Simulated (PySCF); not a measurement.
# How the numerical set-up moves the result for RaS

The method stays; parts of the set-up, such as the basis or the Hamiltonian, are changed.

Program: PySCF 2.14.0. Level of theory: method and basis as typed in the scripts. These are calculated values, not measurements.

4 further runs of the same task are left out: 1 for a known fault of the program, 3 that didn't finish.

**1. The system as given**

RaS: 2 atoms, charge 0, spin multiplicity 1.

Bond lengths: Ra1–S2 2.655 Å.

**2. Base script**

input.py reads:

```python
from pyscf import gto, scf, tdscf

mol = gto.M(
    atom='Ra 0 0 0; S 0 0 2.655',
    basis='jorge-dzp-dkh',
    charge=0,
    spin=0,
    verbose=4,
)
mf = scf.UHF(mol)
mf = mf.sfx2c1e()
mf.kernel()
td = tdscf.TDA(mf)
td.nstates = 4
td.kernel()
td.analyze()
mf.dip_moment()
print('orbital energies (hartree):', [e[max(0, n-3):n+3].round(4) for e, n in zip(mf.mo_energy, mol.nelec)])
```

On the command line:

```bash
$ OMP_NUM_THREADS=1 python input.py
```

Its log is not repeated here.

It gives: E(SCF) = -25360.445915 Eh, 14 cycles, μ = 14.91 D, excitations 1.19, 1.40, 1.40, 1.56 eV.

The bond length is a typed value, not an optimised one.

**3. Crenbl (core potential on, X2C off)**

Variant 1 changes basis set: jorge-dzp-dkh → crenbl; core potential: off → on; spin-free X2C: on → off. The core potential changes with it: totals don't compare.

Changes to input.py since step 2:

```diff
@@ -4,3 +4,4 @@
     atom='Ra 0 0 0; S 0 0 2.655',
-    basis='jorge-dzp-dkh',
+    basis='crenbl',
+    ecp={'Ra': 'crenbl', 'S': 'crenbl'},
     charge=0,
@@ -10,3 +11,2 @@
 mf = scf.UHF(mol)
-mf = mf.sfx2c1e()
 mf.kernel()
@@ -15,3 +15,3 @@
 td.kernel()
-td.analyze()
+td.analyze(verbose=3)
 mf.dip_moment()
```

On the command line:

```bash
$ OMP_NUM_THREADS=1 python input.py
```

What it wrote:

```text
PySCF version 2.14.0

[INPUT] verbose = 4
[INPUT] num. atoms = 2
[INPUT] num. electrons = 16
[INPUT] charge = 0
[INPUT] spin (= nelec alpha-beta = 2S) = 0
[INPUT] symmetry False subgroup None
[INPUT] Mole.unit = angstrom
[INPUT] Symbol           X                Y                Z      unit          X                Y                Z       unit  Magmom
[INPUT]  1 Ra     0.000000000000   0.000000000000   0.000000000000 AA    0.000000000000   0.000000000000   0.000000000000 Bohr   0.0
[INPUT]  2 S      0.000000000000   0.000000000000   2.655000000000 AA    0.000000000000   0.000000000000   5.017222860720 Bohr   0.0

nuclear repulsion = 11.9588070264407
number of shells = 22
number of NR pGTOs = 56
number of NR cGTOs = 56
basis = crenbl
ecp = {'Ra': 'crenbl', 'S': 'crenbl'}

******** <class 'pyscf.scf.uhf.UHF'> ********
method = UHF
initial guess = minao
damping factor = 0
level_shift factor = 0
DIIS = <class 'pyscf.scf.diis.CDIIS'>
diis_start_cycle = 1
diis_space = 8
diis_damp = 0
SCF conv_tol = 1e-09
SCF conv_tol_grad = None
SCF max_cycles = 50
direct_scf = True
direct_scf_tol = 1e-13
number electrons alpha = 8  beta = 8
Set gradient conv threshold to 3.16228e-05
init E= -10.463381503236
[... the frontier-level lines of each cycle are left out ...]
cycle= 1 E= -33.5570789403084  delta_E= -23.1  |g|= 0.602  |ddm|= 28.7
cycle= 2 E= -33.4900427467832  delta_E= 0.067  |g|= 0.498  |ddm|= 3.58
cycle= 3 E= -33.6931801496321  delta_E= -0.203  |g|= 0.148  |ddm|= 3.49
cycle= 4 E= -33.7116286593725  delta_E= -0.0184  |g|= 0.0237  |ddm|= 0.879
cycle= 5 E= -33.712919711802  delta_E= -0.00129  |g|= 0.00765  |ddm|= 0.202
cycle= 6 E= -33.7133670915504  delta_E= -0.000447  |g|= 0.00361  |ddm|= 0.272
cycle= 7 E= -33.7134881178064  delta_E= -0.000121  |g|= 0.000901  |ddm|= 0.297
cycle= 8 E= -33.7134930919538  delta_E= -4.97e-06  |g|= 0.00033  |ddm|= 0.0637
cycle= 9 E= -33.713493637115  delta_E= -5.45e-07  |g|= 0.000223  |ddm|= 0.0134
cycle= 10 E= -33.7134940552776  delta_E= -4.18e-07  |g|= 0.000158  |ddm|= 0.0132
cycle= 11 E= -33.7134944330199  delta_E= -3.78e-07  |g|= 6.2e-05  |ddm|= 0.0217
cycle= 12 E= -33.7134944821582  delta_E= -4.91e-08  |g|= 1.66e-05  |ddm|= 0.00919
cycle= 13 E= -33.7134944835422  delta_E= -1.38e-09  |g|= 8.89e-06  |ddm|= 0.000864
cycle= 14 E= -33.7134944840506  delta_E= -5.08e-10  |g|= 4.02e-06  |ddm|= 0.000198
Extra cycle  E= -33.7134944841025  delta_E= -5.19e-11  |g|= 2.89e-06  |ddm|= 5.86e-05
converged SCF energy = -33.7134944841025  <S^2> = 1.5726052e-09  2S+1 = 1

******** <class 'pyscf.tdscf.uhf.TDA'> for <class 'pyscf.scf.uhf.UHF'> ********
nstates = 4
deg_eia_thresh = 1.000e-03
wfnsym = None
conv_tol = 1e-05
eigh lindep = 1e-12
eigh level_shift = 0
eigh max_cycle = 100

Excitation energies (eV)
[1.7372297  1.92874165 1.92874165 2.09269189]

** Excitation energies and oscillator strengths **
Excited State   1:      1.73723 eV    713.69 nm  f=0.0000
Excited State   2:      1.92874 eV    642.82 nm  f=0.0000
Excited State   3:      1.92874 eV    642.82 nm  f=0.0000
Excited State   4:      2.09269 eV    592.46 nm  f=0.0152
Dipole moment(X, Y, Z, Debye):  0.00000, -0.00000, -13.94668
orbital energies (hartree): [array([-0.2357, -0.2352, -0.2352, -0.0208,  0.0097,  0.0097]), array([-0.2357, -0.2352, -0.2352, -0.0208,  0.0097,  0.0097])]
```

Run time: 3.5 s. Hardware: 1 thread of Arm Neoverse V1, shared host.

This run: E(SCF) = -33.713494 Eh, 14 cycles, μ = 13.95 D, excitations 1.74, 1.93, 1.93, 2.09 eV.

The absorption lines that the run found.

```tsv
excitation energy (eV)	relative intensity
2.09	100
```

**4. Cartesian functions on**

Variant 2 changes Cartesian functions: off → on.

Changes to input.py since step 2:

```diff
@@ -7,2 +7,3 @@
     spin=0,
+    cart=True,
     verbose=4,
```

On the command line:

```bash
$ OMP_NUM_THREADS=1 python input.py
```

What it wrote:

```text
PySCF version 2.14.0

[INPUT] verbose = 4
[INPUT] num. atoms = 2
[INPUT] num. electrons = 104
[INPUT] charge = 0
[INPUT] spin (= nelec alpha-beta = 2S) = 0
[INPUT] symmetry False subgroup None
[INPUT] Mole.unit = angstrom
[INPUT] Cartesian GTO integrals (6d 10f)
[INPUT] Symbol           X                Y                Z      unit          X                Y                Z       unit  Magmom
[INPUT]  1 Ra     0.000000000000   0.000000000000   0.000000000000 AA    0.000000000000   0.000000000000   0.000000000000 Bohr   0.0
[INPUT]  2 S      0.000000000000   0.000000000000   2.655000000000 AA    0.000000000000   0.000000000000   5.017222860720 Bohr   0.0

nuclear repulsion = 280.633338220475
number of shells = 32
number of NR pGTOs = 210
number of NR cGTOs = 86
basis = jorge-dzp-dkh
ecp = {}

******** <class 'pyscf.x2c.sfx2c1e.sfX2C1eUHF'> ********
method = sfX2C1eUHF
initial guess = minao
damping factor = 0
level_shift factor = 0
DIIS = <class 'pyscf.scf.diis.CDIIS'>
diis_start_cycle = 1
diis_space = 8
diis_damp = 0
SCF conv_tol = 1e-09
SCF conv_tol_grad = None
SCF max_cycles = 50
direct_scf = True
direct_scf_tol = 1e-13
number electrons alpha = 52  beta = 52

******** <class 'pyscf.x2c.sfx2c1e.SpinFreeX2CHelper'> ********
approx = 1e
xuncontract = 1
Set gradient conv threshold to 3.16228e-05
init E= -25357.4376308174
[... the frontier-level lines of each cycle are left out ...]
cycle= 1 E= -25362.3915450699  delta_E= -4.95  |g|= 0.427  |ddm|= 13.3
cycle= 2 E= -25362.4205497836  delta_E= -0.029  |g|= 0.357  |ddm|= 1.73
cycle= 3 E= -25362.516410952  delta_E= -0.0959  |g|= 0.0456  |ddm|= 1.03
cycle= 4 E= -25362.5185728823  delta_E= -0.00216  |g|= 0.0133  |ddm|= 0.103
cycle= 5 E= -25362.5192579564  delta_E= -0.000685  |g|= 0.00694  |ddm|= 0.108
cycle= 6 E= -25362.5195697575  delta_E= -0.000312  |g|= 0.00376  |ddm|= 0.0823
cycle= 7 E= -25362.5196935054  delta_E= -0.000124  |g|= 0.000695  |ddm|= 0.0833
cycle= 8 E= -25362.5196966959  delta_E= -3.19e-06  |g|= 0.00024  |ddm|= 0.0127
cycle= 9 E= -25362.5196970436  delta_E= -3.48e-07  |g|= 0.000177  |ddm|= 0.00289
cycle= 10 E= -25362.519697349  delta_E= -3.05e-07  |g|= 0.000157  |ddm|= 0.00249
cycle= 11 E= -25362.5196982193  delta_E= -8.7e-07  |g|= 8.99e-05  |ddm|= 0.00979
cycle= 12 E= -25362.5196985505  delta_E= -3.31e-07  |g|= 3.99e-05  |ddm|= 0.00841
cycle= 13 E= -25362.5196985724  delta_E= -2.18e-08  |g|= 2.79e-05  |ddm|= 0.00186
cycle= 14 E= -25362.5196985772  delta_E= -4.8e-09  |g|= 9.42e-06  |ddm|= 0.000887
cycle= 15 E= -25362.5196985776  delta_E= -4.55e-10  |g|= 3.75e-06  |ddm|= 0.00016
Extra cycle  E= -25362.5196985777  delta_E= -4.37e-11  |g|= 2.49e-06  |ddm|= 1.16e-05
converged SCF energy = -25362.5196985777  <S^2> = 5.858638e-10  2S+1 = 1

******** <class 'pyscf.tdscf.uhf.TDA'> for <class 'pyscf.x2c.sfx2c1e.sfX2C1eUHF'> ********
nstates = 4
deg_eia_thresh = 1.000e-03
wfnsym = None
conv_tol = 1e-05
eigh lindep = 1e-12
eigh level_shift = 0
eigh max_cycle = 100

Excitation energies (eV)
[1.07995276 1.34894659 1.34894659 1.5269109 ]

** Excitation energies and oscillator strengths **
Excited State   1:      1.07995 eV   1148.05 nm  f=0.0000
      52a ->   53a     -0.69977
      52b ->   53b      0.69984
Excited State   2:      1.34895 eV    919.12 nm  f=0.0000
      51a ->   53a      0.70141
      51b ->   53b     -0.70128
Excited State   3:      1.34895 eV    919.12 nm  f=0.0000
      50a ->   53a      0.70141
      50b ->   53b     -0.70128
Excited State   4:      1.52691 eV    811.99 nm  f=0.0045
      51a ->   53a      0.70310
      51b ->   53b      0.70337

** Transition electric dipole moments (AU) **
state          X           Y           Z        Dip. S.      Osc.
  1         0.0000      0.0000      0.0001      0.0000      0.0000
  2         0.0000      0.0000     -0.0000      0.0000      0.0000
  3        -0.0000      0.0000     -0.0000      0.0000      0.0000
  4         0.3210      0.1276     -0.0000      0.1193      0.0045

** Transition velocity dipole moments (imaginary part, AU) **
state          X           Y           Z        Dip. S.      Osc.
  1         0.0000      0.0000      0.0000      0.0000      0.0000
  2         0.0000      0.0000      0.0000      0.0000      0.0000
  3        -0.0000      0.0000      0.0000      0.0000      0.0000
  4         0.0693      0.0276     -0.0000      0.0056      0.0661

** Transition magnetic dipole moments (imaginary part, AU) **
state          X           Y           Z
  1         0.0000     -0.0000      0.0000
  2         0.0000     -0.0001      0.0000
  3         0.0001      0.0000     -0.0000
  4         0.1920     -0.4829      0.0000
Dipole moment(X, Y, Z, Debye): -0.00000,  0.00000, -14.53624
orbital energies (hartree): [array([-0.2094, -0.2094, -0.205 ,  0.0026,  0.1707,  0.1707]), array([-0.2095, -0.2095, -0.205 ,  0.0026,  0.1707,  0.1707])]
```

Wall time 13 s (1 thread of Arm Neoverse V1, shared host).

This run: E(SCF) = -25362.519699 Eh (-56.4305 eV from the base), 15 cycles, μ = 14.54 D, excitations 1.08, 1.35, 1.35, 1.53 eV.

Spectrum from the printed roots.

```csv
excitation energy (eV),relative intensity
1.53,100
```

**5. Side by side**

```csv
run,E(SCF) (hartree),from base (eV),cycles,gap (eV),SCF dipole (D),functions,after the SCF
base,-25360.445915,0,14,5.69,14.91,78,lowest root found 1.19 eV
"crenbl (core potential on, X2C off)",-33.713494,not comparable,14,5.83,13.95,56,lowest root found 1.74 eV
Cartesian functions on,-25362.519699,-56.4305,15,5.65,14.54,86,lowest root found 1.08 eV
```

Wall time on 1 thread of Arm Neoverse V1, shared host, start-up included: base 9.4 s; crenbl (core potential on, X2C off) 3.5 s; Cartesian functions on 13 s.

Total energies from different bases, Hamiltonians or methods carry different errors, so properties are taken as differences within one set-up.
